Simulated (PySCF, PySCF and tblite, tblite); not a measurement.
# C7H8S: a path driven as rotation about a bond, and NMR exchange, part 2 of 2

PySCF and tblite. Atoms count from 0. The steps go on from the part before.

### 7 Shieldings, saddle of leg 1: PBE0/pcSseg-1

What the job is given:

```
{"job": {"kind": "nmr", "xc": "PBE0", "basis": "pcSseg-1", "pop": false}, "charge": 0, "multiplicity": 1}
C     -1.414821     2.351913    -1.363261
C     -1.076832     1.623681    -0.464708
C     -0.684940     0.798285     0.597108
S     -0.801789     1.312850     2.147813
C     -0.215776    -0.562603     0.250376
C     -1.324351    -1.572722     0.181665
C      1.062589    -0.846837     0.041943
C      2.189363     0.129268     0.102583
H     -1.709257     2.984862    -2.147413
H     -0.931045    -2.552676    -0.074982
H     -1.831799    -1.633727     1.144456
H     -2.059646    -1.275785    -0.566576
H      1.340379    -1.865969    -0.194552
H      1.840733     1.127465     0.356329
H      2.699939     0.170492    -0.859702
H      2.917253    -0.188497     0.848919
```

Log:

```text
coarse grid: 14192 points
cycle   1  E = -669.0050353703  dE =  1.104e+00  |g| = 4.589e-01  |ddm| = 3.970e+00
cycle   2  E = -668.9674725931  dE =  3.756e-02  |g| = 6.175e-01  |ddm| = 1.152e+00
cycle   3  E = -669.0529187691  dE = -8.545e-02  |g| = 1.897e-01  |ddm| = 8.452e-01
cycle   4  E = -669.0622441771  dE = -9.325e-03  |g| = 5.659e-02  |ddm| = 3.442e-01
cycle   5  E = -669.0629641620  dE = -7.200e-04  |g| = 2.333e-02  |ddm| = 8.255e-02
cycle   6  E = -669.0630857403  dE = -1.216e-04  |g| = 7.796e-03  |ddm| = 2.614e-02
cycle   7  E = -669.0631041501  dE = -1.841e-05  |g| = 1.513e-03  |ddm| = 1.086e-02
cycle   8  E = -669.0631046800  dE = -5.299e-07  |g| = 3.201e-04  |ddm| = 2.446e-03
final grid: 133184 points
cycle   9  E = -669.1153211274  dE = -3.230e-05  |g| = 1.000e-02  |ddm| = 6.375e-02
cycle  10  E = -669.1152539750  dE =  6.715e-05  |g| = 1.793e-02  |ddm| = 3.656e-02
cycle  11  E = -669.1153462512  dE = -9.228e-05  |g| = 3.304e-03  |ddm| = 2.972e-02
cycle  12  E = -669.1153490738  dE = -2.823e-06  |g| = 5.439e-04  |ddm| = 4.039e-03
cycle  13  E = -669.1153491363  dE = -6.242e-08  |g| = 3.043e-04  |ddm| = 7.756e-04
cycle  14  E = -669.1153491598  dE = -2.355e-08  |g| = 6.140e-05  |ddm| = 2.584e-04
cycle  15  E = -669.1153491606  dE = -7.878e-10  |g| = 3.160e-05  |ddm| = 1.017e-04
converged SCF energy = -669.1153491606

GIAO shielding tensors (ppm)
atom      isotropic    diamagn.    paramagn.     s11        s22        s33       span
  0 C       82.103     257.881    -175.778     26.768     57.066    162.474    135.706
  1 C       95.058     255.618    -160.560     -9.832      0.283    294.723    304.556
  2 C      -70.238     255.135    -325.372   -248.220   -104.714    142.221    390.441
  3 S     -828.953    1055.195   -1884.148  -2512.117   -601.180    626.437   3138.553
  4 C       31.000     261.635    -230.635    -67.394     56.324    104.069    171.463
  5 C      158.394     245.130     -86.736    139.692    149.455    186.036     46.344
  6 C       57.593     253.984    -196.391    -38.157     61.319    149.617    187.774
  7 C      168.414     248.151     -79.737    154.966    167.870    182.406     27.440
  8 H       27.298      33.830      -6.533     23.952     24.813     33.128      9.177
  9 H       29.754      29.680       0.074     26.709     28.164     34.388      7.679
 10 H       29.665      28.347       1.318     25.703     28.392     34.902      9.199
 11 H       29.382      28.532       0.850     25.316     28.754     34.077      8.761
 12 H       26.220      32.785      -6.566     24.079     25.638     28.942      4.862
 13 H       29.781      30.613      -0.832     25.356     31.249     32.739      7.383
 14 H       29.998      28.753       1.245     26.397     27.440     36.159      9.762
 15 H       30.026      28.001       2.025     26.116     27.281     36.680     10.564
```

Run time: 24 s. Hardware: 1 thread of Arm Neoverse V1, shared host; peak memory 0.85 GiB.

This run: HOMO -6.51 eV, LUMO -2.91 eV; dipole 2.46 D.

### 8 Shieldings, end: PBE0/pcSseg-1

What the job is given:

```
{"job": {"kind": "nmr", "xc": "PBE0", "basis": "pcSseg-1", "pop": false}, "charge": 0, "multiplicity": 1}
C     -2.677443     1.965522    -0.561249
C     -1.601920     1.499937    -0.286376
C     -0.306099     1.067785     0.061653
S      0.737912     2.250393     0.561543
C     -0.018812    -0.342820    -0.048826
C     -1.164797    -1.198915    -0.519086
C      1.172403    -0.910268     0.232767
C      2.409922    -0.244064     0.700932
H     -3.622071     2.352177    -0.805841
H     -0.873011    -2.244920    -0.563530
H     -2.014566    -1.100574     0.155362
H     -1.492299    -0.884579    -1.509467
H      1.239771    -1.983450     0.102467
H      2.725009     0.524751    -0.006221
H      3.212526    -0.965095     0.829634
H      2.234028     0.272031     1.645968
```

Log:

```text
coarse grid: 14192 points
cycle   1  E = -669.0086810793  dE =  1.124e+00  |g| = 4.457e-01  |ddm| = 4.016e+00
cycle   2  E = -668.9772719187  dE =  3.141e-02  |g| = 5.754e-01  |ddm| = 1.302e+00
cycle   3  E = -669.0559299927  dE = -7.866e-02  |g| = 1.764e-01  |ddm| = 9.353e-01
cycle   4  E = -669.0644299151  dE = -8.500e-03  |g| = 4.947e-02  |ddm| = 3.474e-01
cycle   5  E = -669.0650248894  dE = -5.950e-04  |g| = 2.110e-02  |ddm| = 8.726e-02
cycle   6  E = -669.0651163661  dE = -9.148e-05  |g| = 7.528e-03  |ddm| = 2.219e-02
cycle   7  E = -669.0651331944  dE = -1.683e-05  |g| = 1.912e-03  |ddm| = 1.011e-02
cycle   8  E = -669.0651341281  dE = -9.337e-07  |g| = 3.465e-04  |ddm| = 2.759e-03
final grid: 133184 points
cycle   9  E = -669.1167170437  dE = -3.183e-05  |g| = 9.746e-03  |ddm| = 6.953e-02
cycle  10  E = -669.1166492531  dE =  6.779e-05  |g| = 1.741e-02  |ddm| = 3.785e-02
cycle  11  E = -669.1167422267  dE = -9.297e-05  |g| = 2.580e-03  |ddm| = 3.000e-02
cycle  12  E = -669.1167441276  dE = -1.901e-06  |g| = 3.697e-04  |ddm| = 3.718e-03
cycle  13  E = -669.1167441473  dE = -1.962e-08  |g| = 2.901e-04  |ddm| = 7.326e-04
cycle  14  E = -669.1167441687  dE = -2.145e-08  |g| = 5.877e-05  |ddm| = 3.227e-04
cycle  15  E = -669.1167441695  dE = -7.906e-10  |g| = 2.372e-05  |ddm| = 7.914e-05
converged SCF energy = -669.1167441695

GIAO shielding tensors (ppm)
atom      isotropic    diamagn.    paramagn.     s11        s22        s33       span
  0 C       82.718     258.799    -176.081     17.647     56.008    174.500    156.854
  1 C       95.579     251.742    -156.163    -13.175      2.045    297.868    311.043
  2 C      -43.087     255.333    -298.420   -191.033    -73.610    135.382    326.415
  3 S     -792.785    1056.111   -1848.896  -2624.389   -422.855    668.889   3293.278
  4 C       42.404     260.178    -217.775    -65.674     34.071    158.814    224.488
  5 C      158.048     244.989     -86.942    136.817    156.771    180.556     43.739
  6 C       29.578     254.356    -224.778    -70.306     18.034    141.006    211.312
  7 C      160.440     247.030     -86.589    138.157    171.202    171.963     33.806
  8 H       27.441      33.664      -6.223     23.404     24.629     34.290     10.886
  9 H       29.783      29.757       0.027     25.583     29.377     34.390      8.808
 10 H       28.771      28.627       0.143     25.018     27.885     33.408      8.390
 11 H       28.766      28.614       0.152     25.064     27.815     33.417      8.353
 12 H       24.499      32.546      -8.047     21.227     22.198     30.072      8.845
 13 H       28.892      29.106      -0.214     24.521     28.694     33.461      8.940
 14 H       29.513      27.340       2.172     24.933     28.751     34.854      9.922
 15 H       28.913      29.064      -0.150     24.504     28.585     33.651      9.148
```

It took 23 s on 1 thread of Arm Neoverse V1, shared host; peak memory 0.85 GiB.

Key values: HOMO -6.25 eV, LUMO -2.92 eV; dipole 2.67 D.

### 9 Kinetics and line shapes

What the job is given:

```
{"job": {"smiles": "C#CC(=S)/C(C)=C\\C", "charge": 0, "mult": 1, "motion": "rotation", "what": "diene or enone", "atoms": [2, 4], "drives": [{"terms": [["t", [1, 2, 4, 5], 0.25], ["t", [1, 2, 4, 6], 0.25], ["t", [3, 2, 4, 5], 0.25], ["t", [3, 2, 4, 6], 0.25]], "by": 180, "n": 12}], "study": "path", "level": {"kind": "nmr", "xc": "PBE0", "basis": "pcSseg-1"}, "fields": [60, 270, 500], "first": 2, "seed": 352, "kind": "path"}, "charge": 0, "multiplicity": 1}
C     -0.283218     2.843980    -0.756766
C     -0.594139     1.743476    -0.376222
C     -1.166358     0.546517     0.087492
S     -2.789670     0.607399     0.408234
C     -0.394242    -0.663239     0.275432
C     -1.162503    -1.847280     0.784189
C      0.924965    -0.770201     0.024540
C      1.856269     0.275335    -0.480416
H      0.046756     3.781180    -1.095181
H     -0.515873    -2.712613     0.898488
H     -1.617561    -1.613850     1.745689
H     -1.969276    -2.094218     0.095556
H      1.376502    -1.736703     0.210737
H      1.893763     1.124675     0.201297
H      1.528293     0.655237    -1.447548
H      2.858694    -0.130750    -0.586931
```

Log:

```text
stationary points (kcal/mol above the start)
  n  kind          group   xTB      DFT    lowest mode
  0  minimum      Cs       0.00     0.00      19.0
  1  saddle       C1       3.38     1.67     -44.3
  2  minimum      Cs      -0.58     0.67      27.4

GFN2-xTB energies: T/K, barrier G, reaction G (kcal/mol), k forward, k back (1/s)
 150.00     3.05    -0.54   2.23e+08   3.69e+07
 200.00     3.11    -0.50   3.37e+09   9.64e+08
 250.00     3.17    -0.46   1.75e+10   6.97e+09
 298.15     3.25    -0.42   5.12e+10   2.53e+10
 350.00     3.35    -0.38   1.18e+11   6.84e+10
 400.00     3.46    -0.34   2.14e+11    1.4e+11
 500.00     3.71    -0.26      5e+11   3.86e+11

PBE0/pcSseg-1 + D3(BJ) energies: T/K, barrier G, reaction G (kcal/mol), k forward, k back (1/s)
 150.00     1.34     0.71   7.08e+10   7.76e+11
 200.00     1.39     0.75   2.53e+11   1.68e+12
 250.00     1.46     0.79   5.55e+11   2.74e+12
 298.15     1.54     0.83   9.29e+11   3.78e+12
 350.00     1.64     0.87   1.39e+12   4.87e+12
 400.00     1.74     0.91   1.86e+12   5.87e+12
 500.00     1.99     0.99   2.81e+12   7.65e+12
```

Barriers by level (kcal/mol; entropies in cal/(mol K)). Zero-point and thermal terms come from xTB in every row. ΔG‡ leaves symmetry out; the rate counts equivalent paths (a factor of 2); effective ΔG‡, where given, is the barrier that would give that rate by Eyring's equation alone:

```
                 level   ΔE‡  with zero-point   ΔH‡   ΔS‡  ΔG‡ (298 K)  ΔE of reaction  k at 298 K (1/s)  effective ΔG‡
              GFN2-xTB  3.38             2.97  2.68  -1.9         3.25           -0.58           5.1e+10           2.84
PBE0/pcSseg-1 + D3(BJ)  1.67             1.25  0.96  -1.9         1.54            0.67           9.3e+11           1.13
```

Sites that the driver pairs across this motion, and where their lines would merge (no couplings; faster rotations or exchange between molecules can average them sooner):

```
nucleus                          sites: shielding (ppm)  proton frequency (MHz)  spread (Hz)  coalescence (K)  lines at 298 K
    13C                        C0: 70.3; C0 (end): 82.7                     500         1559         below 40               –
    13C                        C6: 38.6; C6 (end): 29.6                     500         1135         below 40               –
    13C                        C4: 35.4; C4 (end): 42.4                     500          880         below 40               –
    13C                      C7: 166.0; C7 (end): 160.4                     500          701         below 40               –
    13C                      C2: -38.6; C2 (end): -43.1                     500          567         below 40               –
    13C                        C1: 93.0; C1 (end): 95.6                     500          322         below 40               –
     1H                      H8: 26.85; H8 (end): 27.44                     500          296         below 40               –
     1H  H9, H10, H11: 29.53; H9, H10, H11 (end): 29.11                     500          212         below 40               –
```

Rows that set an atom against itself at the end compare its shielding in the two forms.

### 10 What came out

What follows sums up all 2 parts.

| quantity | value |
| --- | --- |
| barrier (PBE0/pcSseg-1 + D3(BJ)) | ΔE‡ 1.7, ΔG‡(298 K) 1.5 kcal/mol |
| barrier (GFN2-xTB) | ΔE‡ 3.4 kcal/mol |
| rate at 298 K | 9.3e+11 s⁻¹ |
| end of the path | 0.7 kcal/mol from the start |

What this shows: DFT puts the top 1.7 kcal/mol above the start (xTB: 3.4); the rate from the DFT barrier is 9.3e+11 s⁻¹ at 298 K. An error of 1.4 kcal/mol changes that rate tenfold.
